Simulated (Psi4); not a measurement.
**CH2FNOSi (SMILES O=C=N[SiH2]F): B3LYP/cc-pVDZ**

Aim: the energy change on altering one bond length of CH2FNOSi at B3LYP/cc-pVDZ, from 2 runs. 

Program for the calculation: Psi4 1.11.

2 further runs of the same task are left out: 2 set aside as unsound or not needed.

### Step 1. Starting point

CH2FNOSi has 7 atoms, charge 0, and is taken as a singlet. As SMILES, `O=C=N[SiH2]F`. Geometry: relaxed at PBE0-D4/def2-TZVP. This is one conformer, not always the lowest.

Bond lengths: O1–C2 1.162 Å, C2–N3 1.195 Å, N3–Si4 1.694 Å, Si4–F5 1.591 Å, Si4–H6 1.475 Å, Si4–H7 1.475 Å. Angles: O1–C2–N3 178.4°, C2–N3–Si4 166.0°, N3–Si4–F5 109.2°, N3–Si4–H6 109.0°, N3–Si4–H7 109.0°, F5–Si4–H6 108.2°, F5–Si4–H7 108.2°, H6–Si4–H7 113.2°.

### Step 2. Energy and gradient at B3LYP/cc-pVDZ

ch2fnosi.py reads:

```python
import psi4

psi4.set_memory(2200000000)
psi4.set_num_threads(1)
psi4.core.set_output_file('output.dat', False)

geom = psi4.geometry("""
0 1
O     -0.573800    -2.908000    -0.552000
C     -0.306900    -1.816900    -0.256100
N     -0.019000    -0.706200     0.076100
Si     0.212100     0.968300     0.188900
F     -0.420200     1.671000    -1.091000
H     -0.490300     1.470300     1.384800
H      1.659300     1.253600     0.203700
units angstrom
symmetry c1
no_reorient
no_com
""")

psi4.set_options({
    'basis': 'cc-pVDZ',
    'puream': True,
    'e_convergence': 1e-09,
    'd_convergence': 1e-08,
    'scf_type': 'pk',
    'dft_radial_points': 99,
    'dft_spherical_points': 590,
})

E, wfn = psi4.gradient('B3LYP', return_wfn=True)
psi4.oeprop(wfn, 'MAYER_INDICES', 'DIPOLE', 'WIBERG_LOWDIN_INDICES', title='B3LYP')
print('gradient / Eh bohr^-1')
print(E.np.round(6))
print(f'energy = {wfn.energy():.10f} Eh')
```

Run with:

```
$ python ch2fnosi.py
```

output.dat, cut to the lines that bear on the results:

```text
[...]
  Running in c1 symmetry.
[...]
  Nuclear repulsion =  204.922898825379804
[...]
  Multiplicity = 1
[...]
  Nalpha       = 23
  Nbeta        = 23
[...]
    Number of basis functions: 84
[...]
   @RKS iter   1:  -558.50870908501270   -2.94960e-01   9.18423e-03 ADIIS/DIIS
[...]
   @RKS iter  11:  -558.73627492461958   -1.06866e-11   7.36807e-09 DIIS
[...]
    Orbital Energies [Eh]
    ---------------------
    Doubly Occupied:
       1A    -66.222287     2A    -24.697811     3A    -19.200767
       4A    -14.353689     5A    -10.343129     6A     -5.362326
       7A     -3.723632     8A     -3.720957     9A     -3.718570
      10A     -1.200725    11A     -1.123585    12A     -0.952802
      13A     -0.646814    14A     -0.526269    15A     -0.507792
      16A     -0.482722    17A     -0.481009    18A     -0.455743
      19A     -0.455398    20A     -0.413043    21A     -0.369172
      22A     -0.323539    23A     -0.309494
[...]
  @RKS Final Energy:  -558.73627492461958
   => Energetics <=
    Nuclear Repulsion Energy =            204.9228988253798036
    One-Electron Energy =               -1177.4024060332426416
    Two-Electron Energy =                 456.6789221007224455
    DFT Exchange-Correlation Energy =     -42.9356898174791297
    Empirical Dispersion Energy =           0.0000000000000000
    VV10 Nonlocal Energy =                  0.0000000000000000
    Total Energy =                       -558.7362749246195790
[...]
  -Total Gradient:
     Atom            X                  Y                   Z
    ------   -----------------  -----------------  -----------------
       1        0.005236837874     0.021955532702     0.005700310001
       2        0.000353757102    -0.000181606308     0.000712161587
       3       -0.003176342281    -0.004431617065    -0.005212371885
       4       -0.015798984153     0.002459097333    -0.029116846588
       5        0.015385956243    -0.017480774460     0.031208587237
       6        0.001819786930    -0.001444440690    -0.003236574521
       7       -0.003848833077    -0.000868720513    -0.000104833699
[...]
 Multipole Moments:
 ------------------------------------------------------------------------------------
     Multipole            Electronic (a.u.)      Nuclear  (a.u.)        Total (a.u.)
 ------------------------------------------------------------------------------------
 L = 1.  Multiply by 2.5417464519 to convert [e a0] to [Debye]
 Dipole X            :         12.0208157          -11.7317977            0.2890179
 Dipole Y            :         15.0724625          -14.7203996            0.3520629
 Dipole Z            :         21.2608263          -20.7979478            0.4628785
 Magnitude           :                                                    0.6494122
[...]
```

The script printed:

```text
gradient / Eh bohr^-1
[[ 0.005237  0.021956  0.0057  ]
 [ 0.000354 -0.000182  0.000712]
 [-0.003176 -0.004432 -0.005212]
 [-0.015799  0.002459 -0.029117]
 [ 0.015386 -0.017481  0.031209]
 [ 0.00182  -0.001444 -0.003237]
 [-0.003849 -0.000869 -0.000105]]
energy = -558.7362749246 Eh
```

Wall time 45 s (1 thread of Intel Xeon Platinum 8259CL at 2.50GHz (Skylake/Cascade Lake), shared host); peak memory 1.2 GiB.

### Step 3. The distorted shape, same level

input.in reads:

```
memory 2.2 GB

molecule m {
  0 1
  O     -0.707253    -3.453564    -0.699954
  C     -0.306900    -1.816900    -0.256100
  N     -0.019000    -0.706200     0.076100
  Si     0.212100     0.968300     0.188900
  F     -0.420200     1.671000    -1.091000
  H     -0.490300     1.470300     1.384800
  H      1.659300     1.253600     0.203700
  symmetry c1
}

set {
  basis                cc-pVDZ
  puream               true
  e_convergence        1e-09
  d_convergence        1e-08
  scf_type             pk
  dft_radial_points    99
  dft_spherical_points 590
}

e_tot, wfn = gradient('b3lyp', return_wfn=True)
oeprop(wfn, 'MAYER_INDICES', 'DIPOLE', 'LOWDIN_CHARGES', title='B3LYP')
```

Run with:

```
$ psi4 -i input.in -o input.out -n 1
```

input.out, cut to the lines that bear on the results:

```text
[...]
  Running in c1 symmetry.
[...]
  Nuclear repulsion =  192.249728400742271
[...]
  Multiplicity = 1
[...]
  Nalpha       = 23
  Nbeta        = 23
[...]
    Number of basis functions: 84
[...]
   @RKS iter   1:  -558.29867671321779   -6.92034e-01   9.58315e-03 ADIIS/DIIS
[...]
   @RKS iter  13:  -558.55623124836370   -2.95586e-12   2.67825e-09 DIIS
[...]
  @RKS Final Energy:  -558.55623124836370
   => Energetics <=
    Nuclear Repulsion Energy =            192.2497284007422707
    One-Electron Energy =               -1151.8857564560539686
    Two-Electron Energy =                 443.7987095802303088
    DFT Exchange-Correlation Energy =     -42.7189127732821845
    Empirical Dispersion Energy =           0.0000000000000000
    VV10 Nonlocal Energy =                  0.0000000000000000
    Total Energy =                       -558.5562312483637015
[...]
  -Total Gradient:
     Atom            X                  Y                   Z
    ------   -----------------  -----------------  -----------------
       1       -0.036652589385    -0.149192999558    -0.040756052112
       2        0.029341192743     0.124219700594     0.031679983585
       3        0.013316133526     0.061270404717     0.013412097831
       4       -0.019443202646    -0.026881680882    -0.030439306854
       5        0.014578956770    -0.012761729161     0.028870862345
       6        0.002040660422     0.001385407092    -0.002836613943
       7       -0.003189572481     0.001939009751     0.000058145274
[...]
 Multipole Moments:
 ------------------------------------------------------------------------------------
     Multipole            Electronic (a.u.)      Nuclear  (a.u.)        Total (a.u.)
 ------------------------------------------------------------------------------------
 L = 1.  Multiply by 2.5417464519 to convert [e a0] to [Debye]
 Dipole X            :         -1.0989468            1.6629529            0.5640061
 Dipole Y            :          0.2819186            1.2499390            1.5318576
 Dipole Z            :         -2.0467132            2.8028446            0.7561314
 Magnitude           :                                                    1.7990068
[...]
```

It took 48 s on 1 thread of Intel Xeon Platinum 8259CL at 2.50GHz (Skylake/Cascade Lake), shared host; peak memory 1.1 GiB.

### Step 4. Summary of results

Level: B3LYP/cc-pVDZ.

| quantity | value |
| --- | --- |
| first shape: total energy | -558.73627 Eh |
| first shape: dipole moment | 1.65 D |
| first shape: HOMO energy | -8.42 eV |
| first shape: LUMO energy | -0.14 eV |
| first shape: HOMO–LUMO gap | 8.28 eV |
| first shape: largest force on an atom | 2.002 eV/Å |
| distorted shape: total energy | -558.55623 Eh |
| distorted shape: dipole moment | 4.57 D |
| distorted shape: HOMO energy | -7.39 eV |
| distorted shape: LUMO energy | -1.97 eV |
| distorted shape: HOMO–LUMO gap | 5.42 eV |
| distorted shape: largest force on an atom | 8.173 eV/Å |
| energy change with the O1–C2 bond stretched from 1.162 to 1.742 Å | 4.899 eV |

**Reading.** With the O1–C2 bond stretched from 1.162 to 1.742 Å the energy rises by 4.90 eV (473 kJ/mol). The first shape isn't relaxed at this level, so the change isn't measured from a minimum. The largest force (first shape) is 2.00 eV/Å: the shape isn't a stationary point for this species at this level.
